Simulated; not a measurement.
# Al2InN3: a trial structure relaxed, part 3 of 3

Aim: relax Al2InN3 from this start, MAX phase (312) type (P6_3/mmc, No. 194), and see where it ends.

DFT PBE, scalar-relativistic, plane waves, PAW.

**4. Relaxing cell and atoms**

input.yaml reads:

```yaml
crystal:
  lattice:
    - [3.0148202314, 0.0, 0.0]
    - [-1.5074101157, 2.6109109082, 0.0]
    - [0.0, 0.0, 15.1744627321]
  atoms:
    - { symbol: Al, position: [0.3333333333, 0.6666666667, 0.9228259848] }
    - { symbol: Al, position: [0.6666666667, 0.3333333333, 0.4228259848] }
    - { symbol: Al, position: [0.6666666667, 0.3333333333, 0.0771740152] }
    - { symbol: Al, position: [0.3333333333, 0.6666666667, 0.5771740152] }
    - { symbol: In, position: [0.0, 0.0, 0.25] }
    - { symbol: In, position: [0.0, 0.0, 0.75] }
    - { symbol: "N", position: [0.0, 0.0, 0.5] }
    - { symbol: "N", position: [0.0, 0.0, 0.0] }
    - { symbol: "N", position: [0.3333333333, 0.6666666667, 0.3498248496] }
    - { symbol: "N", position: [0.6666666667, 0.3333333333, 0.8498248496] }
    - { symbol: "N", position: [0.6666666667, 0.3333333333, 0.6501751504] }
    - { symbol: "N", position: [0.3333333333, 0.6666666667, 0.1501751504] }
basis:
  ecutwfc: 420
kpoints:
  mp_grid: { grid: [12, 12, 2] }
hamiltonian:
  xc: pbe
scf:
  occupations: { method: gaussian, width: 0.02 }
output:
  forces: true
  stress: true
  eigenvalues: true
relax:
  adjacent_minimum: "off"
  f_tol: 0.01
  max_steps: 80
  cell: { stress_tol: 0.05 }
```

Started as:

```
$ dft run input.yaml --threads 1 --pin off --max-ram 2560MiB --backend cpu --events-out ev --progress --plain --runs-dir out
```

What it wrote:

```text
Warning: RAYON_NUM_THREADS=1 ignored (pool sized by the plan → 1); use --threads N
Engine: dft, x86_64-unknown-linux-gnu
Pseudopotentials: kind: paw
Pseudopotential: Al, paw, valence charge 3, recommended cutoff 420 eV (normal), Al.paw
Pseudopotential: In, paw, valence charge 13, recommended cutoff 420 eV (normal), In.paw
Pseudopotential: N, paw, valence charge 5, recommended cutoff 420 eV (normal), N.paw
Functional definition: PBE
  parameter kappa = 0.804
  parameter beta = 0.06672455060314922
  exchange = pbe_x(kappa = kappa, mu = beta*pi^2/3)
  correlation = pbe_c(beta = beta)
Crystal: 12 atoms, lattice volume = 119.445 Å³
Basis set: ecut = 420 eV, 2307 PW (Γ), exchange–correlation on 48×48×216 points (8 copies of the dense FFT grid, shifted against one another)
Bands: 46, of which v1, the nominal top of the filled ones, is band 34 counted from 1 (33 counted from 0)
Symmetry: 24 space group operations
Space group: P63/mmc (ITA 194), of the structure as read, at distance tolerance 4.9e-5 Å
k-points: 38 of 288
Non-local potential: Al, projectors of the file, l = 0: 2, l = 1: 2, l = 2: 1
Non-local potential: In, projectors of the file, l = 0: 2, l = 1: 2, l = 2: 2, l = 3: 2
Non-local potential: N, projectors of the file, l = 0: 2, l = 1: 2, l = 2: 1
PAW form: soft (Blöchl's): semilocal exchange-correlation on the pseudo side does not see the compensation charge
PAW one-centre angular grid: Al, 110 points (default); XC on 64 Gauss nodes
PAW one-centre angular grid: In, 590 points (default); XC on 64 Gauss nodes
PAW one-centre angular grid: N, 110 points (default); XC on 64 Gauss nodes
Initial density: superposition of atomic densities (neutral atoms: chi_scale 0, normalization atom), corrected by the library's trained network
Initial wavefunctions: pseudopotential atomic-orbital guess
Functional: x = pbe(κ = 0.804, μ = 0.2195149727645171), c = pbe(β = 0.06672455060314922)
SCF iter   1: F=—  HF=-15655.691593 eV  |F-HF|=—  |Δ(HF+E_count)|=         —  Δρ=3.55e-3  dr2=1.19e-2  ethr=1.77e-3  ⟨swp⟩=8.7  Hψ=8532  notcnv=0  defer=38
preconditioner: auto → Resta (q_TF=auto, 2.484 Å⁻¹)  ε∞=4.5  [insulator: Δε(μ)=1.646 eV  Ē_g=15.059 eV  σ=0.020 eV  W_gap=1.00  n_scr=28 (ndim 8)  ℏωp=28.0 eV  f_vac=0.000  D(μ)=0.00/eV (n_scr^D=0)  ε∞_Penn≈4.5]
SCF iter   2: F=—  HF=-15655.689378 eV  |F-HF|=—  |Δ(HF+E_count)|=   2.21e-3  Δρ=1.71e-3  dr2=2.86e-3  ethr=1.75e-5  ⟨swp⟩=2.7  Hψ=3421  notcnv=0  defer=215
SCF iter   3: F=—  HF=-15655.688771 eV  |F-HF|=—  |Δ(HF+E_count)|=   6.07e-4  Δρ=2.56e-4  dr2=8.69e-5  ethr=4.21e-6  ⟨swp⟩=2.4  Hψ=2515  notcnv=0  defer=215
SCF iter   4: F=—  HF=-15655.688761 eV  |F-HF|=—  |Δ(HF+E_count)|=   1.02e-5  Δρ=5.69e-5  dr2=4.58e-6  ethr=1.28e-7  ⟨swp⟩=2.7  Hψ=2971  notcnv=0  defer=215
SCF iter   5: F=—  HF=-15655.688761 eV  |F-HF|=—  |Δ(HF+E_count)|=   2.84e-7  Δρ=1.67e-5  dr2=2.84e-7  ethr=6.74e-9  ⟨swp⟩=2.6  Hψ=2631  notcnv=0  defer=215
SCF iter   6: F=-15655.688761 eV  HF=-15655.688761 eV  |F-HF|=7.30e-9  |Δ(HF+E_count)|=   6.52e-8  Δρ=3.57e-6  dr2=1.64e-8  ethr=1.47e-10  ⟨swp⟩=12.6  Hψ=8485  notcnv=0
SCF 1 converged in 6 iterations: F = -15655.688761 eV  dr2 = 1.64e-8
relax step   1: F+E_penalty+E_count = -15655.68876075 eV  Δ(F+E_penalty+E_count) = +0.000e0 eV  max|allowed force component| = 1.994e-2 eV/Å  Δτ_max = 0.0000 Å  P = +0.101 GPa  Ω = 119.445 Å³  (6 SCF iters, dr2 threshold 1.00e-7 eV, accepted)
Crystal: 12 atoms, lattice volume = 119.504 Å³
Initial density: handed on by an earlier stage of this run
Initial wavefunctions: those handed on with the density
iter 1 solved again at ethr=4.42e-8 eV; its pass at ethr=3.10e-3 eV (dr2=3.01e-5 eV) is discarded
SCF iter   1: F=—  HF=-15655.688633 eV  |F-HF|=—  |Δ(HF+E_count)|=         —  Δρ=1.51e-4  dr2=3.28e-5  ethr=4.42e-8  ⟨swp⟩=2.1  Hψ=6603  notcnv=0
preconditioner: auto → Resta (q_TF=auto, 2.484 Å⁻¹)  ε∞=4.5  [insulator: Δε(μ)=1.619 eV  Ē_g=15.048 eV  σ=0.020 eV  W_gap=1.00  n_scr=28 (ndim 8)  ℏωp=28.0 eV  f_vac=0.000  D(μ)=0.00/eV (n_scr^D=0)  ε∞_Penn≈4.5]
SCF iter   2: F=—  HF=-15655.688623 eV  |F-HF|=—  |Δ(HF+E_count)|=   9.53e-6  Δρ=5.98e-5  dr2=5.76e-6  ethr=4.42e-8  ⟨swp⟩=2.4  Hψ=2346  notcnv=0
SCF iter   3: F=—  HF=-15655.688622 eV  |F-HF|=—  |Δ(HF+E_count)|=   1.59e-6  Δρ=1.24e-5  dr2=1.45e-7  ethr=8.47e-9  ⟨swp⟩=2.0  Hψ=2395  notcnv=0
iter 4 did not close the SCF: its close was put off for the readings that it lacked (scf_convergence_deferred on its scf_iter line)
SCF iter   4: F=-15655.688622 eV  HF=-15655.688622 eV  |F-HF|=1.52e-9  |Δ(HF+E_count)|=   2.02e-8  Δρ=2.18e-6  dr2=4.53e-9  ethr=2.14e-10  ⟨swp⟩=2.2  Hψ=2585  notcnv=0
iter 5 did not close the SCF: its close was put off for the readings that it lacked (scf_convergence_deferred on its scf_iter line)
SCF iter   5: F=-15655.688622 eV  HF=-15655.688622 eV  |F-HF|=4.00e-11  |Δ(HF+E_count)|=  4.35e-10  Δρ=4.72e-7  dr2=2.09e-10  ethr=6.66e-12  ⟨swp⟩=2.4  Hψ=2814  notcnv=0
SCF iter   6: F=-15655.688622 eV  HF=-15655.688622 eV  |F-HF|=1.09e-11  |Δ(HF+E_count)|=  7.28e-12  Δρ=1.14e-7  dr2=1.12e-11  ethr=1.00e-12  ⟨swp⟩=4.0  Hψ=4974  notcnv=0
SCF 2 converged in 6 iterations: F = -15655.688622 eV  dr2 = 1.12e-11
relax step   2: F+E_penalty+E_count = -15655.68862173 eV  Δ(F+E_penalty+E_count) = +1.390e-4 eV  max|allowed force component| = 8.990e-3 eV/Å  Δτ_max = 0.0011 Å  P = -0.004 GPa  Ω = 119.504 Å³  energy of the carried Pulay correction = -1.925e-4 eV  (6 SCF iters, dr2 threshold 3.33e-8 eV, accepted)
Crystal: 12 atoms, lattice volume = 119.506 Å³
iter 1 solved again at ethr=2.19e-9 eV; its pass at ethr=3.10e-3 eV (dr2=1.49e-6 eV) is discarded
SCF iter   1: F=—  HF=-15655.688626 eV  |F-HF|=—  |Δ(HF+E_count)|=         —  Δρ=4.32e-5  dr2=1.69e-6  ethr=2.19e-9  ⟨swp⟩=2.4  Hψ=6417  notcnv=0
preconditioner: auto → Resta (q_TF=auto, 2.484 Å⁻¹)  ε∞=4.5  [insulator: Δε(μ)=1.619 eV  Ē_g=15.049 eV  σ=0.020 eV  W_gap=1.00  n_scr=28 (ndim 8)  ℏωp=28.0 eV  f_vac=0.000  D(μ)=0.00/eV (n_scr^D=0)  ε∞_Penn≈4.5]
SCF iter   2: F=—  HF=-15655.688623 eV  |F-HF|=—  |Δ(HF+E_count)|=   2.51e-6  Δρ=2.28e-5  dr2=6.10e-7  ethr=2.19e-9  ⟨swp⟩=2.2  Hψ=2682  notcnv=0
SCF iter   3: F=—  HF=-15655.688623 eV  |F-HF|=—  |Δ(HF+E_count)|=   1.79e-7  Δρ=3.94e-6  dr2=2.62e-8  ethr=8.98e-10  ⟨swp⟩=2.2  Hψ=2539  notcnv=0
iter 4 did not close the SCF: its close was put off for the readings that it lacked (scf_convergence_deferred on its scf_iter line)
SCF iter   4: F=-15655.688623 eV  HF=-15655.688623 eV  |F-HF|=9.84e-10  |Δ(HF+E_count)|=   8.49e-9  Δρ=1.16e-6  dr2=1.58e-9  ethr=3.85e-11  ⟨swp⟩=2.1  Hψ=2475  notcnv=0
iter 5 did not close the SCF: its close was put off for the readings that it lacked (scf_convergence_deferred on its scf_iter line)
SCF iter   5: F=-15655.688623 eV  HF=-15655.688623 eV  |F-HF|=1.64e-11  |Δ(HF+E_count)|=  4.97e-10  Δρ=1.29e-7  dr2=2.13e-11  ethr=2.32e-12  ⟨swp⟩=2.1  Hψ=2437  notcnv=0
SCF iter   6: F=-15655.688623 eV  HF=-15655.688623 eV  |F-HF|=0.00e0  |Δ(HF+E_count)|=  3.64e-12  Δρ=3.09e-8  dr2=1.17e-12  ethr=1.00e-12  ⟨swp⟩=2.4  Hψ=4305  notcnv=0
SCF 3 converged in 6 iterations: F = -15655.688623 eV  dr2 = 1.17e-12
relax step   3: F+E_penalty+E_count = -15655.68862316 eV  Δ(F+E_penalty+E_count) = -1.433e-6 eV  max|allowed force component| = 1.219e-3 eV/Å  Δτ_max = 0.0003 Å  P = -0.007 GPa  Ω = 119.506 Å³  energy of the carried Pulay correction = -1.989e-4 eV  (6 SCF iters, dr2 threshold 7.67e-9 eV, accepted)
Initial wavefunctions: pseudopotential atomic-orbital guess (no wavefunctions were taken with the density)
iter 1 solved again at ethr=3.12e-8 eV; its pass at ethr=3.10e-3 eV (dr2=2.12e-5 eV) is discarded
SCF iter   1: F=—  HF=-15655.688737 eV  |F-HF|=—  |Δ(HF+E_count)|=         —  Δρ=2.28e-6  dr2=1.43e-9  ethr=3.12e-8  ⟨swp⟩=4.5  Hψ=14209  notcnv=0
eigensolver tolerance schedule: the retry pair's looser diagonalisation over-reported the residual by 14848.55 of it (diagonalisation noise at 0.18 of the residual, at the tolerance the schedule requests for it); recorded, not acted on — ethr = c·dr2/N_el stays at c = 1.0e-1
SCF iter   2: F=—  HF=-15655.688737 eV  |F-HF|=—  |Δ(HF+E_count)|=   7.20e-7  Δρ=1.11e-6  dr2=4.90e-10  ethr=2.10e-12  ⟨swp⟩=3.1  Hψ=4191  notcnv=0
iter 3 did not close the SCF: its close was put off for the readings that it lacked (scf_convergence_deferred on its scf_iter line)
SCF iter   3: F=-15655.688737 eV  HF=-15655.688737 eV  |F-HF|=1.67e-10  |Δ(HF+E_count)|=  3.18e-10  Δρ=5.63e-7  dr2=8.23e-11  ethr=1.00e-12  ⟨swp⟩=2.3  Hψ=2372  notcnv=0
iter 4 did not close the SCF: its close was put off for the readings that it lacked (scf_convergence_deferred on its scf_iter line)
SCF iter   4: F=-15655.688737 eV  HF=-15655.688737 eV  |F-HF|=5.46e-12  |Δ(HF+E_count)|=  1.95e-10  Δρ=7.37e-8  dr2=1.69e-12  ethr=1.00e-12  ⟨swp⟩=1.0  Hψ=1748  notcnv=0
iter 5 did not close the SCF: its close was put off for the readings that it lacked (scf_convergence_deferred on its scf_iter line)
SCF iter   5: F=-15655.688737 eV  HF=-15655.688737 eV  |F-HF|=5.46e-12  |Δ(HF+E_count)|=  3.64e-12  Δρ=7.50e-9  dr2=3.97e-14  ethr=1.00e-12  ⟨swp⟩=1.0  Hψ=1748  notcnv=0
iter 6 did not close the SCF: its close was put off for the readings that it lacked (scf_convergence_deferred on its scf_iter line)
SCF iter   6: F=-15655.688737 eV  HF=-15655.688737 eV  |F-HF|=5.46e-12  |Δ(HF+E_count)|=    0.00e0  Δρ=2.70e-9  dr2=8.45e-15  ethr=1.00e-12  ⟨swp⟩=1.0  Hψ=1748  notcnv=0
SCF iter   7: F=-15655.688737 eV  HF=-15655.688737 eV  |F-HF|=1.82e-12  |Δ(HF+E_count)|=  1.82e-12  Δρ=6.87e-10  dr2=5.14e-16  ethr=1.00e-12  ⟨swp⟩=1.8  Hψ=3966  notcnv=0
SCF 4 converged in 7 iterations: F = -15655.688737 eV  dr2 = 5.14e-16
relax step   4: F+E_penalty+E_count = -15655.68873651 eV  Δ(F+E_penalty+E_count) = -1.134e-4 eV  max|allowed force component| = 1.201e-3 eV/Å  Δτ_max = 0.0000 Å  P = -0.005 GPa  Ω = 119.506 Å³  stress off target by 3.96e-2 GPa  SCF on the basis re-selected at this cell (its energy is not comparable with the rows above)  (7 SCF iters)
basis re-selected at this cell: Δ(F+E_penalty+E_count) = -1.134e-4 eV, ΔP = +0.002 GPa vs the last step (what re-selecting the basis moved, of the pressure what is left beyond the Pulay correction that the steps carried, after the strain that the cell walked since its last selection, with what the two solves' SCF thresholds leave and, on support functions, any second-order correction that the steps lacked; it is no measure of the basis error at this ecutwfc). This SCF's stress stands 3.96e-2 GPa from its target on what of the cell is left free (relax.cell.stress_tol is 5.00e-2 GPa) and its largest allowed force component is 1.20e-3 eV/Å (relax.f_tol is 1.00e-2 eV/Å): within both
SCF converged after 7 iterations
Free energy (F): -15655.688737 eV
Harris-Foulkes:  -15655.688737 eV  (|F-HF|=1.82e-12)
Internal energy: -15655.688737 eV  (E = F + TS)
E sigma→0 (E₀):  -15655.688737 eV
Fermi energy:    12.577942 eV
--- Per-component energies (eV) ---
  E_band       = 232.051556
  E_kinetic    = 1389.684325
  E_local      = -3598.969086  (includes V_loc(G=0)·N_el)
  E_nonlocal   = 1048.062600
  E_hartree    = 1463.188780
  E_xc         = -958.805330
  E_vxc        = -785.751492  (∫ρ·V_xc dr)
  E_paw        = -10949.998284  (= ΣΔE_a)
  E_vpaw       = -747.352965  (= ΣTr[D̂ρ^β])
  E_aug_tail   = 0.000614  (compensation charges beyond the density's cutoff)
  E_ewald      = -4048.852356
  E_smearing   = -0.000000  (= −TS)
  E_closure    = -0.000000  (closes the sum)
  Σ components = -15655.688737   (vs F -15655.688737, Δ=0.00e0)
--- Forces (eV/Å), atoms counted from 1 ---
  atom   1  Al     0.00000000    -0.00000000     0.00108046
  atom   2  Al     0.00000000     0.00000000     0.00108046
  atom   3  Al     0.00000000     0.00000000    -0.00108046
  atom   4  Al     0.00000000    -0.00000000    -0.00108046
  atom   5  In    -0.00000000     0.00000000    -0.00000000
  atom   6  In    -0.00000000    -0.00000000     0.00000000
  atom   7  N      0.00000000     0.00000000     0.00000000
  atom   8  N     -0.00000000     0.00000000     0.00000000
  atom   9  N      0.00000000    -0.00000000    -0.00120138
  atom  10  N     -0.00000000     0.00000000    -0.00120138
  atom  11  N     -0.00000000     0.00000000     0.00120138
  atom  12  N      0.00000000    -0.00000000     0.00120138
  max |Σ_I F_I| component: 3.47e-18 eV/Å
--- Stress (GPa, compression-positive) ---
        0.012095       0.000000       0.000000
        0.000000       0.012095       0.000000
        0.000000       0.000000      -0.039631
  P = ⅓ Tr σ = -0.0051 GPa (-0.051 kbar)
--- Band table (eV; the first three rows and the last of 38) ---
  k-point 0: bands = ["-4.7995", "-4.4328", "-4.1735", "-3.2179", "-2.8628", "-2.6939", "-2.6651", "-2.6651", "-2.6651", "-2.6651", "-2.5811", "-2.1170", "-2.1170", "-2.1170", "-2.1170", "-1.9828", "3.8573", "5.2308", "5.9817", "8.8191", "9.0416", "10.7644", "10.7644", "10.8032", "10.8032", "11.2748", "11.2748", "11.3773", "11.3773", "11.4005", "11.5984", "11.5984", "11.6612", "11.6612", "13.4934", "14.5796", "16.8081", "16.9735", "17.1686", "17.5649", "20.0101", "20.0503", "21.7549", "21.7549", "22.2072", "22.2072"]
  k-point 1: bands = ["-4.6819", "-4.6819", "-3.7292", "-3.7292", "-2.7060", "-2.7060", "-2.6651", "-2.6651", "-2.6651", "-2.6651", "-2.2583", "-2.2583", "-2.1169", "-2.1169", "-2.1169", "-2.1169", "4.3319", "4.3319", "7.2434", "7.2434", "10.5211", "10.5211", "10.7831", "10.7831", "10.7831", "10.7831", "11.3229", "11.3229", "11.3229", "11.3229", "11.6346", "11.6346", "11.6346", "11.6346", "14.0853", "14.0853", "16.9582", "16.9582", "17.3110", "17.3110", "20.0601", "20.0601", "21.9214", "21.9214", "21.9214", "21.9214"]
  k-point 2: bands = ["-4.6935", "-4.3444", "-4.0794", "-3.2433", "-2.8399", "-2.6906", "-2.6442", "-2.6350", "-2.6225", "-2.6224", "-2.5118", "-2.3671", "-2.1267", "-2.1267", "-2.0212", "-1.6625", "3.9712", "5.2722", "6.0984", "8.7819", "8.8336", "10.2980", "10.3692", "10.6092", "10.6659", "10.6782", "10.8331", "11.1407", "11.1587", "11.1704", "11.3210", "11.5372", "11.6424", "11.6967", "13.9783", "14.6964", "17.2933", "17.4143", "17.6350", "17.9912", "19.9105", "19.9926", "21.4493", "21.4560", "21.8893", "21.9883"]
  k-point 37: bands = ["-3.4057", "-3.4057", "-3.1436", "-3.1436", "-2.5431", "-2.5431", "-2.4289", "-2.4289", "-2.1572", "-2.1572", "-1.3648", "-1.3648", "-0.7906", "-0.7906", "0.0977", "0.0977", "5.6721", "5.6721", "5.9216", "5.9216", "5.9346", "5.9346", "7.0552", "7.0552", "7.0672", "7.0672", "7.8558", "7.8558", "9.1323", "9.1323", "9.9356", "9.9356", "10.7349", "10.7349", "14.8017", "14.8017", "15.7603", "15.7603", "19.0115", "19.0115", "20.1690", "20.1690", "20.4932", "20.4932", "21.2718", "21.2718"]
--- Relaxed structure (3 steps of the walk, 3 accepted, 1 SCFs on fresh bases) ---
  F+E_penalty+E_count = -15655.68873651 eV   max|allowed force component| = 1.201e-3 eV/Å   (the final SCF, on the basis selected at the relaxed cell)
  cell:  # Å, volume = 119.5057 Å³
    - [3.015330021754216, -9.431981956438147e-34, 1.614981285509917e-34]
    - [-1.507665010877108, 2.611352399633035, -7.915368615395056e-35]
    - [7.912315810083132e-34, 1.5453741816568616e-35, 15.177076042921072]
  atoms:
    - { symbol: Al, position: [0.33333333333333337, 0.6666666666666667, 0.9228136071945688] }
    - { symbol: Al, position: [0.6666666666666667, 0.33333333333333337, 0.4228136071945688] }
    - { symbol: Al, position: [0.6666666666666667, 0.33333333333333337, 0.07718639280543116] }
    - { symbol: Al, position: [0.33333333333333337, 0.6666666666666667, 0.5771863928054312] }
    - { symbol: In, position: [-7.426014950724093e-34, -1.2618513778340537e-33, 0.25] }
    - { symbol: In, position: [5.473976387923064e-34, 1.1477946701650892e-33, 0.7500000000000001] }
    - { symbol: N, position: [-3.631872691984938e-35, 1.779284639635848e-35, 0.5] }
    - { symbol: N, position: [-2.1643927118900804e-35, 1.7696798642531983e-35, -1.1908188465787614e-21] }
    - { symbol: N, position: [0.33333333333333337, 0.6666666666666667, 0.34989369133487264] }
    - { symbol: N, position: [0.6666666666666667, 0.33333333333333337, 0.8498936913348727] }
    - { symbol: N, position: [0.6666666666666667, 0.33333333333333337, 0.6501063086651273] }
    - { symbol: N, position: [0.33333333333333337, 0.6666666666666667, 0.15010630866512742] }
```

Run time: 76 s. Hardware: 1 thread of Intel Xeon Platinum 8488C (Sapphire Rapids), shared host; peak memory 0.54 GiB.

Step by step:

```csv
step,E - E(step 1) (eV/cell),largest force component (eV/Å),pressure (GPa),volume (Å³)
1,0.0000,0.0199,0.10,119.44
2,0.0001,0.0090,0.00,119.50
3,0.0001,0.0012,-0.01,119.51
4,0.0000,0.0012,-0.01,119.51
```

Step 1 is the start. Step 4 repeats the geometry before it on a plane-wave basis chosen anew for that cell, so its energy need not be comparable with the rows above.

|  | before | after | change |
| --- | --- | --- | --- |
| a (Å) | 3.015 | 3.015 | 0.0 % |
| b (Å) | 3.015 | 3.015 | 0.0 % |
| c (Å) | 15.174 | 15.177 | 0.0 % |
| volume (Å³/atom) | 9.95 | 9.96 | +0.1 % |
| shortest distance (Å) | 2.063 | 2.063 | 0.0 % |
| space group (0.01 Å) | P6_3/mmc | P6_3/mmc | same |

The run keeps the 24 symmetry operations of the start, so it could not have lowered the symmetry.

**5. Changed: ecutwfc left out**

input.yaml reads:

```yaml
crystal:
  lattice:
    - [3.0153300218, 0.0, 0.0]
    - [-1.5076650109, 2.6113523996, 0.0]
    - [0.0, 0.0, 15.1770760429]
  atoms:
    - { symbol: Al, position: [0.3333333333, 0.6666666667, 0.9228136072] }
    - { symbol: Al, position: [0.6666666667, 0.3333333333, 0.4228136072] }
    - { symbol: Al, position: [0.6666666667, 0.3333333333, 0.0771863928] }
    - { symbol: Al, position: [0.3333333333, 0.6666666667, 0.5771863928] }
    - { symbol: In, position: [0.0, 0.0, 0.25] }
    - { symbol: In, position: [0.0, 0.0, 0.75] }
    - { symbol: "N", position: [0.0, 0.0, 0.5] }
    - { symbol: "N", position: [0.0, 0.0, 0.0] }
    - { symbol: "N", position: [0.3333333333, 0.6666666667, 0.3498936913] }
    - { symbol: "N", position: [0.6666666667, 0.3333333333, 0.8498936913] }
    - { symbol: "N", position: [0.6666666667, 0.3333333333, 0.6501063087] }
    - { symbol: "N", position: [0.3333333333, 0.6666666667, 0.1501063087] }
kpoints:
  mp_grid: { grid: [12, 12, 2] }
hamiltonian:
  xc: pbe
scf:
  occupations: { method: gaussian, width: 0.02 }
output:
  forces: true
  eigenvalues: true
  stress: true
```

Started as:

```
$ dft run input.yaml --threads 1 --pin off --max-ram 2560MiB --backend cpu --events-out ev --progress --plain --runs-dir out
```

What it wrote (excerpt; [...] marks lines left out):

```text
Warning: RAYON_NUM_THREADS=1 ignored (pool sized by the plan → 1); use --threads N
[...]
[... 5 set-up lines as earlier in the session ...]
[...]
Crystal: 12 atoms, lattice volume = 119.506 Å³
[...]
  atom   5  In     0.00000000     0.00000000     0.00000000
  atom   6  In    -0.00000000    -0.00000000    -0.00000000
  atom   7  N     -0.00000000     0.00000000     0.00000000
  atom   8  N     -0.00000000    -0.00000000     0.00000000
[...]
--- Stress (GPa, compression-positive) ---
        0.012163       0.000000      -0.000000
        0.000000       0.012163      -0.000000
       -0.000000      -0.000000      -0.039629
  P = ⅓ Tr σ = -0.0051 GPa (-0.051 kbar)
--- Band table (eV; the first three rows and the last of 38) ---
[...]
```

It took 13 s on 1 thread of Intel Xeon Platinum 8488C (Sapphire Rapids), shared host; peak memory 0.51 GiB.

| run | ending | energy change | pressure (GPa) | gap (eV) | force (eV/Å) | cycles | time |
| --- | --- | --- | --- | --- | --- | --- | --- |
| step 4 | converged | 0 | 0.0 | 1.62 | 0.00 | - | 76 s |
| variant | converged | 0.0 meV/atom | 0.0 | 1.62 | 0.00 | 6 | 13 s |

The changed keys (ecutwfc) make no visible difference here (energy 0.0 meV/atom).

**6. Results**

The summary covers parts 1 to 3. Changes of volume or cell count from the first structure of part 1.

Formation energies count from the elements, computed with the same settings in runs not shown here.

| quantity | value |
| --- | --- |
| cell | a = 3.015 Å, b = 3.015 Å, c = 15.177 Å, α = 90.00°, β = 90.00°, γ = 120.00° |
| space group | P6_3/mmc (No. 194) |
| volume | 9.96 Å³/atom |
| gap on the mesh | 1.62 eV |
| formation energy from the elements | -0.492 eV/atom |

**Reading.** The space group stayed P6_3/mmc, and from the first guess the volume went from 11.78 to 9.96 Å³/atom. With -0.49 eV/atom it lies under the elements, which doesn't yet make it stable against other compounds of them.

The gaps are Kohn-Sham values of a semilocal functional, not quasiparticle or optical gaps. Such gaps usually fall short of the measured ones.
